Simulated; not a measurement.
# BBrH4N2: rigid torsion scan in Python

Wanted for BBrH4N2: a rigid torsion scan. SMILES: NB(N)Br.

All numbers are computed with an electronic-structure code through its Python package. Level of theory: r2SCAN/def2-SVP.

## (1) The system

Bond lengths: N1–B2 1.489 Å, B2–N3 1.497 Å, B2–Br4 1.955 Å, N1–H5 1.078 Å, N1–H6 1.007 Å, N3–H7 1.049 Å, N3–H8 1.116 Å. Angles: N1–B2–N3 119.1°, N1–B2–Br4 122.4°, N3–B2–Br4 118.5°, B2–N1–H5 107.1°, B2–N1–H6 114.1°, H5–N1–H6 107.7°, B2–N3–H7 109.7°, B2–N3–H8 107.4°, H7–N3–H8 103.6°.

The script holds or builds the structure itself.

## (2) The script

The input, bbrh4n2.py:

```python
"""Rigid torsion scan of BBrH4N2."""

import dft as az
from ase import Atoms

atoms = Atoms(["N", "B", "N", "Br", "H", "H", "H", "H"], positions=[
    (-0.4479, 1.1311, 0.2825),
    (-0.4023, -0.1973, -0.3891),
    (0.5202, -1.2498, 0.1416),
    (-1.4692, -0.6065, -1.9759),
    (-0.1854, 1.8698, -0.4571),
    (0.1961, 1.2259, 1.0508),
    (0.3284, -1.4059, 1.1611),
    (1.5523, -0.8245, 0.1304),
])

# relax first, so that the scan starts from a minimum
first = (
    az.Crystal.molecule_from_ase(atoms).calculation()
    .basis(gaussian="def2-SVP")  # the orbital basis, by name
    .functional("r2SCAN")
    .relax(force_tolerance=0.02, max_steps=80)
)
atoms.positions = first.run(threads=1, backend="cpu").report["positions_ang"]

start = atoms.get_dihedral(2, 1, 0, 4)
energies = {}
for turn in range(0, 360, 40):
    turned = atoms.copy()
    turned.set_dihedral(2, 1, 0, 4, start + turn, indices=[0, 4, 5])
    setup = (
        az.Crystal.molecule_from_ase(turned).calculation()
        .basis(gaussian="def2-SVP")
        .functional("r2SCAN")
    )
    energies[round((start + turn) % 360)] = setup.run(threads=1, backend="cpu").report["free_energy_ev"]
floor = min(energies.values())
print("dihedral N2-B1-N0-H4 (deg)   E - E(min) (kJ/mol)")
for angle, e in sorted(energies.items()):
    print(f"{angle:8d} {96.485332 * (e - floor):14.3f}  " + "#" * int(30 * (e - floor) / max(max(energies.values()) - floor, 1e-9)))
```

## (3) The input behind the calls

The engine receives this input (first run):

```yaml
crystal:
  periodic: [false, false, false]
  atoms:
    - { symbol: "N", position_ang: [-0.4479, 1.1311, 0.2825] }
    - { symbol: B, position_ang: [-0.4023, -0.1973, -0.3891] }
    - { symbol: "N", position_ang: [0.5202, -1.2498, 0.1416] }
    - { symbol: Br, position_ang: [-1.4692, -0.6065, -1.9759] }
    - { symbol: H, position_ang: [-0.1854, 1.8698, -0.4571] }
    - { symbol: H, position_ang: [0.1961, 1.2259, 1.0508] }
    - { symbol: H, position_ang: [0.3284, -1.4059, 1.1611] }
    - { symbol: H, position_ang: [1.5523, -0.8245, 0.1304] }
basis:
  gaussian:
    orbitals: def2-SVP
hamiltonian:
  xc: r2scan
relax:
  f_tol: 0.02
  max_steps: 80
```

## (4) Launch

On the command line:

```
> python bbrh4n2.py
```

Standard output:

```text
dihedral N2-B1-N0-H4 (deg)   E - E(min) (kJ/mol)
      20          6.645  ###
      60         46.466  ######################
     100         62.623  ##############################
     140         24.581  ###########
     180          0.000
     220         24.250  ###########
     260         62.585  #############################
     300         46.943  ######################
     340          6.891  ###
```

It took 1.9 min on 1 thread of Arm Neoverse V1, shared host; peak memory 0.22 GiB.

## (5) How the relaxation of run 0 went

The steps of the relaxation:

| step | energy from step 1 (eV) | largest force component (eV/Å) |
| --- | --- | --- |
| 1 | 0.0000 | 3.5632 |
| 2 | -0.4864 | 1.9787 |
| 3 | -0.7088 | 1.2817 |
| 4 | -0.9111 | 0.7634 |
| 5 | -1.0989 | 0.9221 |
| 6 | -1.2690 | 0.9645 |
| 7 | -1.4089 | 0.6059 |
| 8 | -1.4953 | 0.2075 |
| 9 | -1.5229 | 0.1020 |
| 10 | -1.5248 | 0.0132 |

Step 1 is the start.

Before: Bond lengths: N1–B2 1.489 Å, B2–N3 1.497 Å, B2–Br4 1.955 Å, N1–H5 1.078 Å, N1–H6 1.007 Å, N3–H7 1.049 Å, N3–H8 1.116 Å. Angles: N1–B2–N3 119.1°, N1–B2–Br4 122.4°, N3–B2–Br4 118.5°, B2–N1–H5 107.1°, B2–N1–H6 114.1°, H5–N1–H6 107.7°, B2–N3–H7 109.7°, B2–N3–H8 107.4°, H7–N3–H8 103.6°.

After: Bond lengths: N1–B2 1.408 Å, B2–N3 1.408 Å, B2–Br4 1.965 Å, N1–H5 1.010 Å, N1–H6 1.012 Å, N3–H7 1.010 Å, N3–H8 1.012 Å. Angles: N1–B2–N3 125.2°, N1–B2–Br4 117.4°, N3–B2–Br4 117.4°, B2–N1–H5 122.3°, B2–N1–H6 123.5°, H5–N1–H6 114.2°, B2–N3–H7 122.3°, B2–N3–H8 123.5°, H7–N3–H8 114.2°.

Run 0 is this relaxation; the runs after it count from 1.

## (6) Run by run

The 9 runs, in the order started:

```
run  turn (°)  energy from run 1 (eV)  SCF cycles  CPU time (s)
  1         0                  0.0000          17           5.5
  2        40                  0.2513          15           4.9
  3        80                  0.6486          16           5.1
  4       120                  0.4865          16             5
  5       160                  0.0714          15             5
  6       200                  0.0689          15           5.1
  7       240                  0.4816          16           5.3
  8       280                  0.6490          16           5.1
  9       320                  0.2548          15             5
```

## (7) Outcome

| quantity | value |
| --- | --- |
| runs compared | 9 |
| range of energy | 0.649 eV |
| lowest point, turn (°) | 0 |

What this shows: The lowest point lies at a turn of 0°, the highest 0.649 eV (62.6 kJ/mol) above it at 280°. The grid can miss the true lowest and highest points, and the rest of the molecule is held rigid. Run 0: The relaxation took 9 moves; the largest shift is 1.228 Å, of atom 7 (H). So large a move can change the bonding: the results belong to the relaxed structure. The scan is rigid and the energies are electronic, in a modest basis. With rigid groups the curve can differ much from the relaxed path, the start wasn't checked as a minimum of this torsion, and equivalent turns needn't return to the same energy.
